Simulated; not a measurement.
# HgF3: one candidate structure

Aim: relax HgF3 from this start, RuBr3 type (P6_3/mcm, No. 193), and see where it ends.

Computed with an electronic-structure code (DFT PBE, scalar-relativistic, plane waves, PAW, unless a step's input says otherwise).

### Step 1. Starting point

It takes space group P6_3/mcm (No. 193, hexagonal). Conventional cell: a = 4.975 Å, b = 4.975 Å, c = 4.495 Å, α = 90.00°, β = 90.00°, γ = 120.00°. Around Hg (site symmetry -3m) lie 6 F at 1.91 Å. F (site symmetry m2m) is surrounded by 2 Hg at 1.91 Å.

As a file:

```
CELL_PARAMETERS angstrom
4.97547 0.00000 0.00000
-2.48773 4.30888 0.00000
0.00000 0.00000 4.49483
ATOMIC_POSITIONS crystal
Hg 0.00000 0.00000 0.00000
Hg 0.00000 0.00000 0.50000
F 0.31150 0.31150 0.25000
F 0.00000 0.31150 0.75000
F 0.68850 0.00000 0.25000
F 0.68850 0.68850 0.75000
F 0.00000 0.68850 0.25000
F 0.31150 0.00000 0.75000
```

### Step 2. A first look at the start

File input.yaml:

```yaml
crystal:
  lattice:
    - [4.9754693522, 0.0, 0.0]
    - [-2.4877346761, 4.3088828547, 0.0]
    - [0.0, 0.0, 4.4948255948]
  atoms:
    - { symbol: Hg, position: [0.0, 0.0, 0.0] }
    - { symbol: Hg, position: [0.0, 0.0, 0.5] }
    - { symbol: F, position: [0.3115, 0.3115, 0.25] }
    - { symbol: F, position: [0.0, 0.3115, 0.75] }
    - { symbol: F, position: [0.6885, 0.0, 0.25] }
    - { symbol: F, position: [0.6885, 0.6885, 0.75] }
    - { symbol: F, position: [0.0, 0.6885, 0.25] }
    - { symbol: F, position: [0.3115, 0.0, 0.75] }
basis:
  ecutwfc: 420
kpoints:
  mp_grid: { grid: [6, 6, 4] }
hamiltonian:
  xc: pbe
scf:
  occupations: { method: gaussian, width: 0.1 }
  lower_state_search: "off"
output:
  forces: true
  stress: true
  eigenvalues: true
```

The run is started by

```sh
$ dft run input.yaml --threads 1 --pin off --max-ram 2560MiB --backend cpu --events-out ev --progress --plain --runs-dir out
```

The program printed (excerpt; [...] marks lines left out):

```text
Warning: RAYON_NUM_THREADS=1 ignored (pool sized by the plan → 1); use --threads N
[...]
Pseudopotentials: kind: paw
Pseudopotential: Hg, paw, valence charge 20, recommended cutoff 420 eV (normal), Hg.paw
Pseudopotential: F, paw, valence charge 7, recommended cutoff 420 eV (normal), F.paw
Functional definition: PBE
[...]
Crystal: 8 atoms, lattice volume = 96.363 Å³
Basis set: ecut = 420 eV, 1881 PW (Γ), exchange–correlation on 72×72×64 points (8 copies of the dense FFT grid, shifted against one another)
Bands: 50, of which v1, the nominal top of the filled ones, is band 41 counted from 1 (40 counted from 0)
Symmetry: 24 space group operations
Space group: P63/mcm (ITA 193), of the structure as read, at distance tolerance 4.6e-5 Å
[...]
Entropy (-TS):   -0.077377 eV (-9.672 meV/atom)
Fermi energy:    8.391512 eV
[...]
--- Forces (eV/Å), atoms counted from 1 ---
  atom   1  Hg     0.00000000     0.00000000    -0.00000000
  atom   2  Hg     0.00000000    -0.00000000     0.00000000
  atom   3  F      4.75953762     8.24376098     0.00000000
  atom   4  F     -4.75953762     8.24376098     0.00000000
  atom   5  F     -9.51907524    -0.00000000    -0.00000000
  atom   6  F     -4.75953762    -8.24376098    -0.00000000
  atom   7  F      4.75953762    -8.24376098    -0.00000000
  atom   8  F      9.51907524     0.00000000     0.00000000
[...]
--- Stress (GPa, compression-positive) ---
       76.047766       0.000000       0.000000
       -0.000000      76.047766       0.000000
        0.000000       0.000000     161.343684
  P = ⅓ Tr σ = 104.4797 GPa (1044.797 kbar)
--- Band table (eV; the first three rows and the last of 21) ---
[...]
```

It took 6.6 s on 1 thread of Arm Neoverse V1, shared host; peak memory 0.37 GiB.

Read-out: pressure 104.5 GPa, largest force 9.52 eV/Å, gap on this mesh none (metal). With stress or forces this large, a rough relaxation on a coarse mesh goes ahead of the careful one.

### Step 3. Coarse relaxation

input.yaml, as its differences from that of step 2:

```diff
@@ -27 +27,6 @@
   eigenvalues: true
+relax:
+  adjacent_minimum: "off"
+  f_tol: 0.04
+  max_steps: 70
+  cell: { stress_tol: 0.4 }
```

The run is started by

```sh
$ dft run input.yaml --threads 1 --pin off --max-ram 2560MiB --backend cpu --events-out ev --progress --plain --runs-dir out
```

The program printed:

```text
Warning: RAYON_NUM_THREADS=1 ignored (pool sized by the plan → 1); use --threads N
Engine: dft, aarch64-unknown-linux-gnu
[... 4 set-up lines as earlier in the session ...]
  parameter kappa = 0.804
  parameter beta = 0.06672455060314922
  exchange = pbe_x(kappa = kappa, mu = beta*pi^2/3)
  correlation = pbe_c(beta = beta)
Crystal: 8 atoms, lattice volume = 96.363 Å³
Basis set: ecut = 420 eV, 1881 PW (Γ), exchange–correlation on 72×72×64 points (8 copies of the dense FFT grid, shifted against one another)
Bands: 50, of which v1, the nominal top of the filled ones, is band 41 counted from 1 (40 counted from 0)
[... 2 set-up lines as earlier in the session ...]
k-points: 21 of 144
Non-local potential: Hg, projectors of the file, l = 0: 3, l = 1: 2, l = 2: 2, l = 3: 1
Non-local potential: F, projectors of the file, l = 0: 2, l = 1: 2, l = 2: 1
PAW form: soft (Blöchl's): semilocal exchange-correlation on the pseudo side does not see the compensation charge
PAW one-centre angular grid: Hg, 590 points (default); XC on 64 Gauss nodes
PAW one-centre angular grid: F, 110 points (default); XC on 64 Gauss nodes
Initial density: superposition of atomic densities (neutral atoms: chi_scale 0, normalization atom), corrected by the library's trained network
Initial wavefunctions: pseudopotential atomic-orbital guess
Functional: x = pbe(κ = 0.804, μ = 0.2195149727645171), c = pbe(β = 0.06672455060314922)
SCF iter   1: F=—  HF=-32453.061859 eV  |F-HF|=—  |Δ(HF+E_count)|=         —  Δρ=1.82e-2  dr2=1.39e-1  ethr=1.77e-3  ⟨swp⟩=6.0  Hψ=4149  notcnv=0  defer=30
preconditioner: auto → LDOS  [metal: Δε(μ)=0.003 eV  Ē_g=18.324 eV  σ=0.100 eV  W_gap=0.02  n_scr=26 (ndim 8)  ℏωp=30.7 eV  f_vac=0.249  D(μ)=15.38/eV (n_scr^D=252)  β→1.0]
SCF iter   2: F=—  HF=-32453.034586 eV  |F-HF|=—  |Δ(HF+E_count)|=   2.73e-2  Δρ=6.80e-3  dr2=4.29e-2  ethr=1.69e-4  ⟨swp⟩=2.0  Hψ=1916  notcnv=0  defer=58
SCF iter   3: F=—  HF=-32453.033610 eV  |F-HF|=—  |Δ(HF+E_count)|=   9.76e-4  Δρ=5.95e-3  dr2=3.69e-2  ethr=5.23e-5  ⟨swp⟩=1.0  Hψ=992  notcnv=0  defer=58
SCF iter   4: F=—  HF=-32453.030434 eV  |F-HF|=—  |Δ(HF+E_count)|=   3.18e-3  Δρ=5.06e-3  dr2=2.71e-2  ethr=4.50e-5  ⟨swp⟩=1.0  Hψ=992  notcnv=0  defer=58
SCF iter   5: F=—  HF=-32453.024297 eV  |F-HF|=—  |Δ(HF+E_count)|=   6.14e-3  Δρ=2.81e-3  dr2=4.41e-3  ethr=3.30e-5  ⟨swp⟩=2.0  Hψ=1269  notcnv=0  defer=58
SCF iter   6: F=—  HF=-32453.023799 eV  |F-HF|=—  |Δ(HF+E_count)|=   4.98e-4  Δρ=5.71e-4  dr2=2.03e-4  ethr=5.37e-6  ⟨swp⟩=2.0  Hψ=1573  notcnv=0  defer=58
SCF iter   7: F=—  HF=-32453.023825 eV  |F-HF|=—  |Δ(HF+E_count)|=   2.58e-5  Δρ=9.01e-5  dr2=5.87e-6  ethr=2.48e-7  ⟨swp⟩=2.0  Hψ=1684  notcnv=0  defer=54
SCF iter   8: F=—  HF=-32453.023823 eV  |F-HF|=—  |Δ(HF+E_count)|=   2.15e-6  Δρ=2.02e-5  dr2=1.67e-7  ethr=7.16e-9  ⟨swp⟩=2.0  Hψ=1705  notcnv=0  defer=54
SCF iter   9: F=-32453.023823 eV  HF=-32453.023823 eV  |F-HF|=4.77e-10  |Δ(HF+E_count)|=   1.00e-7  Δρ=2.40e-6  dr2=2.17e-9  ethr=1.22e-10  ⟨swp⟩=10.3  Hψ=4545  notcnv=0
SCF 1 converged in 9 iterations: F = -32453.023823 eV  dr2 = 2.17e-9
relax step   1: F+E_penalty+E_count = -32453.02382304 eV  Δ(F+E_penalty+E_count) = +0.000e0 eV  max|allowed force component| = 9.519e0 eV/Å  Δτ_max = 0.0000 Å  P = +104.480 GPa  Ω = 96.363 Å³  (9 SCF iters, dr2 threshold 1.00e-7 eV, accepted)
[... from here on, the SCF cycles and remarks between the steps are left out ...]
relax step   2: F+E_penalty+E_count = -32460.52142755 eV  Δ(F+E_penalty+E_count) = -7.498e0 eV  max|allowed force component| = 4.420e0 eV/Å  Δτ_max = 0.0694 Å  P = +52.345 GPa  Ω = 104.376 Å³  energy of the carried Pulay correction = -3.509e-2 eV  (9 SCF iters, dr2 threshold 8.00e-7 eV, accepted)
relax step   3: F+E_penalty+E_count = -32463.69955695 eV  Δ(F+E_penalty+E_count) = -3.178e0 eV  max|allowed force component| = 1.960e0 eV/Å  Δτ_max = 0.0419 Å  P = +24.764 GPa  Ω = 111.978 Å³  energy of the carried Pulay correction = -6.590e-2 eV  (9 SCF iters, dr2 threshold 8.00e-7 eV, accepted)
relax step   4: F+E_penalty+E_count = -32465.00225905 eV  Δ(F+E_penalty+E_count) = -1.303e0 eV  max|allowed force component| = 6.856e-1 eV/Å  Δτ_max = 0.0326 Å  P = +8.907 GPa  Ω = 117.452 Å³  energy of the carried Pulay correction = -8.674e-2 eV  (8 SCF iters, dr2 threshold 8.00e-7 eV, accepted)
relax step   5: F+E_penalty+E_count = -32465.45131923 eV  Δ(F+E_penalty+E_count) = -4.491e-1 eV  max|allowed force component| = 8.751e-2 eV/Å  Δτ_max = 0.0801 Å  P = +3.235 GPa  Ω = 112.101 Å³  energy of the carried Pulay correction = -6.638e-2 eV  (8 SCF iters, dr2 threshold 8.00e-7 eV, accepted)
relax step   6: F+E_penalty+E_count = -32465.46253082 eV  Δ(F+E_penalty+E_count) = -1.121e-2 eV  max|allowed force component| = 2.499e-2 eV/Å  Δτ_max = 0.0230 Å  P = -0.963 GPa  Ω = 116.218 Å³  energy of the carried Pulay correction = -8.213e-2 eV  (8 SCF iters, dr2 threshold 8.00e-7 eV, accepted)
relax step   7: F+E_penalty+E_count = -32465.47142258 eV  Δ(F+E_penalty+E_count) = -8.892e-3 eV  max|allowed force component| = 2.531e-3 eV/Å  Δτ_max = 0.0093 Å  P = +0.024 GPa  Ω = 114.674 Å³  energy of the carried Pulay correction = -7.630e-2 eV  (7 SCF iters, dr2 threshold 8.00e-7 eV, accepted)
relax step   8: F+E_penalty+E_count = -32466.32124209 eV  Δ(F+E_penalty+E_count) = -8.498e-1 eV  max|allowed force component| = 2.933e-2 eV/Å  Δτ_max = 0.0000 Å  P = +8.509 GPa  Ω = 114.674 Å³  stress off target by 1.90e1 GPa  SCF on the basis re-selected at this cell (its energy is not comparable with the rows above)  (9 SCF iters)
relax step   9: F+E_penalty+E_count = -32466.77076389 eV  Δ(F+E_penalty+E_count) = -4.495e-1 eV  max|allowed force component| = 1.599e-2 eV/Å  Δτ_max = 0.0489 Å  P = +6.185 GPa  Ω = 119.889 Å³  energy of the carried Pulay correction = -2.681e-2 eV  (8 SCF iters, dr2 threshold 8.00e-7 eV, accepted)
relax step  10: F+E_penalty+E_count = -32467.05197453 eV  Δ(F+E_penalty+E_count) = -2.812e-1 eV  max|allowed force component| = 1.110e-1 eV/Å  Δτ_max = 0.0443 Å  P = +3.246 GPa  Ω = 126.121 Å³  energy of the carried Pulay correction = -7.451e-2 eV  (9 SCF iters, dr2 threshold 8.00e-7 eV, accepted)
relax step  11: F+E_penalty+E_count = -32467.15774875 eV  Δ(F+E_penalty+E_count) = -1.058e-1 eV  max|allowed force component| = 1.598e-1 eV/Å  Δτ_max = 0.0641 Å  P = -0.207 GPa  Ω = 134.065 Å³  energy of the carried Pulay correction = -1.477e-1 eV  (9 SCF iters, dr2 threshold 8.00e-7 eV, accepted)
relax step  12: F+E_penalty+E_count = -32467.15409812 eV  Δ(F+E_penalty+E_count) = +3.651e-3 eV  max|allowed force component| = 1.228e-1 eV/Å  Δτ_max = 0.0256 Å  P = -1.029 GPa  Ω = 136.256 Å³  energy of the carried Pulay correction = -1.667e-1 eV  (8 SCF iters, dr2 threshold 8.00e-7 eV, accepted)
relax step  13: F+E_penalty+E_count = -32467.16143890 eV  Δ(F+E_penalty+E_count) = -7.341e-3 eV  max|allowed force component| = 1.148e-1 eV/Å  Δτ_max = 0.0239 Å  P = +0.942 GPa  Ω = 135.531 Å³  energy of the carried Pulay correction = -1.605e-1 eV  (8 SCF iters, dr2 threshold 8.00e-7 eV, accepted)
relax step  14: F+E_penalty+E_count = -32467.16312126 eV  Δ(F+E_penalty+E_count) = -1.682e-3 eV  max|allowed force component| = 8.205e-4 eV/Å  Δτ_max = 0.0105 Å  P = -0.063 GPa  Ω = 135.918 Å³  energy of the carried Pulay correction = -1.638e-1 eV  (8 SCF iters, dr2 threshold 8.00e-7 eV, accepted)
relax step  15: F+E_penalty+E_count = -32467.50399181 eV  Δ(F+E_penalty+E_count) = -3.409e-1 eV  max|allowed force component| = 1.874e-2 eV/Å  Δτ_max = 0.0000 Å  P = +2.751 GPa  Ω = 135.918 Å³  stress off target by 5.42e0 GPa  SCF on the basis re-selected at this cell (its energy is not comparable with the rows above)  (9 SCF iters)
relax step  16: F+E_penalty+E_count = -32467.57903117 eV  Δ(F+E_penalty+E_count) = -7.504e-2 eV  max|allowed force component| = 2.097e-2 eV/Å  Δτ_max = 0.0430 Å  P = +1.548 GPa  Ω = 141.118 Å³  energy of the carried Pulay correction = -2.080e-2 eV  (9 SCF iters, dr2 threshold 8.00e-7 eV, accepted)
relax step  17: F+E_penalty+E_count = -32467.54889873 eV  Δ(F+E_penalty+E_count) = +3.013e-2 eV  max|allowed force component| = 4.208e-2 eV/Å  Δτ_max = 0.0638 Å  P = +0.064 GPa  Ω = 152.102 Å³  energy of the carried Pulay correction = -9.537e-2 eV  (8 SCF iters, dr2 threshold 8.00e-7 eV, accepted)
relax step  18: F+E_penalty+E_count = -32467.55310903 eV  Δ(F+E_penalty+E_count) = -4.210e-3 eV  max|allowed force component| = 9.506e-3 eV/Å  Δτ_max = 0.0094 Å  P = +0.003 GPa  Ω = 151.707 Å³  energy of the carried Pulay correction = -9.248e-2 eV  (8 SCF iters, dr2 threshold 1.11e-7 eV, accepted)
relax step  19: F+E_penalty+E_count = -32467.66111435 eV  Δ(F+E_penalty+E_count) = -1.080e-1 eV  max|allowed force component| = 1.210e-2 eV/Å  Δτ_max = 0.0000 Å  P = +0.461 GPa  Ω = 151.707 Å³  stress off target by 4.64e-1 GPa  SCF on the basis re-selected at this cell (its energy is not comparable with the rows above)  (9 SCF iters)
relax step  20: F+E_penalty+E_count = -32467.65276862 eV  Δ(F+E_penalty+E_count) = +8.346e-3 eV  max|allowed force component| = 2.747e-3 eV/Å  Δτ_max = 0.0255 Å  P = +0.247 GPa  Ω = 156.690 Å³  energy of the carried Pulay correction = -1.973e-2 eV  (8 SCF iters, dr2 threshold 5.38e-7 eV, accepted)
relax step  21: F+E_penalty+E_count = -32467.67427477 eV  Δ(F+E_penalty+E_count) = -2.151e-2 eV  max|allowed force component| = 1.547e-3 eV/Å  Δτ_max = 0.0000 Å  P = +0.319 GPa  Ω = 156.690 Å³  stress off target by 3.39e-1 GPa  SCF on the basis re-selected at this cell (its energy is not comparable with the rows above)  (8 SCF iters)
basis re-selected at this cell: Δ(F+E_penalty+E_count) = -2.151e-2 eV, ΔP = +0.072 GPa vs the last step (what re-selecting the basis moved, of the pressure what is left beyond the Pulay correction that the steps carried, after the strain that the cell walked since its last selection, with what the two solves' SCF thresholds leave and, on support functions, any second-order correction that the steps lacked; it is no measure of the basis error at this ecutwfc). This SCF's stress stands 3.39e-1 GPa from its target on what of the cell is left free (relax.cell.stress_tol is 4.00e-1 GPa) and its largest allowed force component is 1.55e-3 eV/Å (relax.f_tol is 4.00e-2 eV/Å): within both
SCF converged after 8 iterations
Free energy (F): -32467.674275 eV
Harris-Foulkes:  -32467.674275 eV  (|F-HF|=2.22e-10)
Internal energy: -32467.565255 eV  (E = F + TS)
E sigma→0 (E₀):  -32467.619765 eV
Entropy (-TS):   -0.109020 eV (-13.627 meV/atom)
Fermi energy:    0.702423 eV
--- Per-component energies (eV) ---
  E_band       = -1520.764059
  E_kinetic    = 2422.443581
  E_local      = -12563.351364  (includes V_loc(G=0)·N_el)
  E_nonlocal   = 592.045735
  E_hartree    = 5209.625334
  E_xc         = -909.316830
  E_vxc        = -1124.481814  (∫ρ·V_xc dr)
  E_paw        = -21085.543680  (= ΣΔE_a)
  E_vpaw       = -1266.683967  (= ΣTr[D̂ρ^β])
  E_aug_tail   = 0.013599  (compensation charges beyond the density's cutoff)
  E_ewald      = -6133.481630
  E_smearing   = -0.109020  (= −TS)
  E_closure    = -0.000000  (closes the sum)
  Σ components = -32467.674275   (vs F -32467.674275, Δ=0.00e0)
--- Forces (eV/Å), atoms counted from 1 ---
  atom   1  Hg    -0.00000000    -0.00000000     0.00000000
  atom   2  Hg     0.00000000     0.00000000     0.00000000
  atom   3  F      0.00077346     0.00133966    -0.00000000
  atom   4  F     -0.00077346     0.00133966     0.00000000
  atom   5  F     -0.00154691    -0.00000000    -0.00000000
  atom   6  F     -0.00077346    -0.00133966     0.00000000
  atom   7  F      0.00077346    -0.00133966    -0.00000000
  atom   8  F      0.00154691     0.00000000     0.00000000
  max |Σ_I F_I| component: 3.90e-18 eV/Å
--- Stress (GPa, compression-positive) ---
        0.339236      -0.000000       0.000000
       -0.000000       0.339236       0.000000
        0.000000       0.000000       0.279288
  P = ⅓ Tr σ = 0.3193 GPa (3.193 kbar)
--- Band table (eV; the first three rows and the last of 21) ---
  k-point 0: bands = ["-111.8530", "-111.8526", "-60.3747", "-60.3543", "-60.3050", "-60.3050", "-60.3031", "-60.3031", "-20.1382", "-19.9240", "-19.6735", "-19.6735", "-19.5823", "-19.5823", "-5.3184", "-4.8779", "-4.8779", "-4.4421", "-4.4421", "-3.7691", "-3.6231", "-3.6231", "-3.4383", "-3.4383", "-2.9883", "-2.3019", "-1.7080", "-1.6948", "-1.6948", "-1.6017", "-1.3525", "-1.3525", "-0.4502", "-0.3138", "-0.2030", "-0.2030", "-0.1149", "-0.1149", "0.6007", "0.6007", "0.7669", "0.7669", "3.9377", "6.5729", "11.1152", "11.1244", "11.1244", "11.6791", "12.4999", "12.4999"]
[... 3 lines left out ...]
--- Relaxed structure (17 steps of the walk, 17 accepted, 4 SCFs on fresh bases) ---
  F+E_penalty+E_count = -32467.67427477 eV   max|allowed force component| = 1.547e-3 eV/Å   (the final SCF, on the basis selected at the relaxed cell)
  cell:  # Å, volume = 156.6895 Å³
    - [5.300681850013107, -1.1470584963466684e-34, -9.75388114956981e-34]
    - [-2.6503409250065535, 4.590525139490446, 3.9704899470373014e-17]
    - [-8.811629926053804e-34, 4.14182989873038e-17, 6.439406731912632]
  atoms:
    - { symbol: Hg, position: [-1.649854324161097e-18, -1.2077771903731347e-18, 1.3099795410017208e-34] }
    - { symbol: Hg, position: [-1.649854324161097e-18, -1.2077771903731359e-18, 0.5] }
    - { symbol: F, position: [0.2895871454897614, 0.2895871454897614, 0.25] }
    - { symbol: F, position: [-3.3834608564986493e-18, 0.2895871454897614, 0.7500000000000001] }
    - { symbol: F, position: [0.7104128545102386, -1.2077771903731357e-18, 0.25] }
    - { symbol: F, position: [0.7104128545102386, 0.7104128545102386, 0.7500000000000001] }
    - { symbol: F, position: [-1.1278202854995496e-18, 0.7104128545102386, 0.25] }
    - { symbol: F, position: [0.2895871454897614, -1.2077771903731363e-18, 0.7500000000000001] }
```

It took 3.4 min on 1 thread of Arm Neoverse V1, shared host; peak memory 0.45 GiB.

The steps of the relaxation:

| step | E - E(step 1) (eV/cell) | largest force component (eV/Å) | pressure (GPa) | volume (Å³) |
| --- | --- | --- | --- | --- |
| 1 | 0.0000 | 9.5191 | 104.48 | 96.36 |
| 2 | -7.4976 | 4.4204 | 52.34 | 104.38 |
| 3 | -10.6757 | 1.9598 | 24.76 | 111.98 |
| 4 | -11.9784 | 0.6856 | 8.91 | 117.45 |
| 5 | -12.4275 | 0.0875 | 3.24 | 112.10 |
| 6 | -12.4387 | 0.0250 | -0.96 | 116.22 |
| 7 | -12.4476 | 0.0025 | 0.02 | 114.67 |
| 8 | -13.2974 | 0.0293 | 8.51 | 114.67 |
| 9 | -13.7469 | 0.0160 | 6.18 | 119.89 |
| 10 | -14.0282 | 0.1110 | 3.25 | 126.12 |
| 11 | -14.1339 | 0.1598 | -0.21 | 134.07 |
| 12 | -14.1303 | 0.1228 | -1.03 | 136.26 |
| 13 | -14.1376 | 0.1148 | 0.94 | 135.53 |
| 14 | -14.1393 | 0.0008 | -0.06 | 135.92 |
| 15 | -14.4802 | 0.0187 | 2.75 | 135.92 |
| 16 | -14.5552 | 0.0210 | 1.55 | 141.12 |
| 17 | -14.5251 | 0.0421 | 0.06 | 152.10 |
| 18 | -14.5293 | 0.0095 | 0.00 | 151.71 |
| 19 | -14.6373 | 0.0121 | 0.46 | 151.71 |
| 20 | -14.6289 | 0.0027 | 0.25 | 156.69 |
| 21 | -14.6505 | 0.0015 | 0.32 | 156.69 |

Step 1 is the start. Steps 8, 15, 19, 21 each repeat the geometry before them on a plane-wave basis chosen anew, so the energy can jump there without any move. The walk judges its steps with a correction for the finite basis (Pulay term) that this column leaves out, so accepted steps can climb here and lower ones be refused.

|  | before | after | change |
| --- | --- | --- | --- |
| a (Å) | 4.975 | 5.301 | +6.5 % |
| b (Å) | 4.975 | 5.301 | +6.5 % |
| c (Å) | 4.495 | 6.439 | +43.3 % |
| volume (Å³/atom) | 12.05 | 19.59 | +62.6 % |
| shortest distance (Å) | 1.914 | 2.224 | +16.2 % |
| space group (0.01 Å) | P6_3/mcm | P6_3/mcm | same |

The end holds layers, chains or molecules that no bond joins, and this functional has no dispersion term, so the space between them comes out too large.

The run keeps the 24 symmetry operations of the start, so it could not have lowered the symmetry.

(Continued in part 2 of 3.)
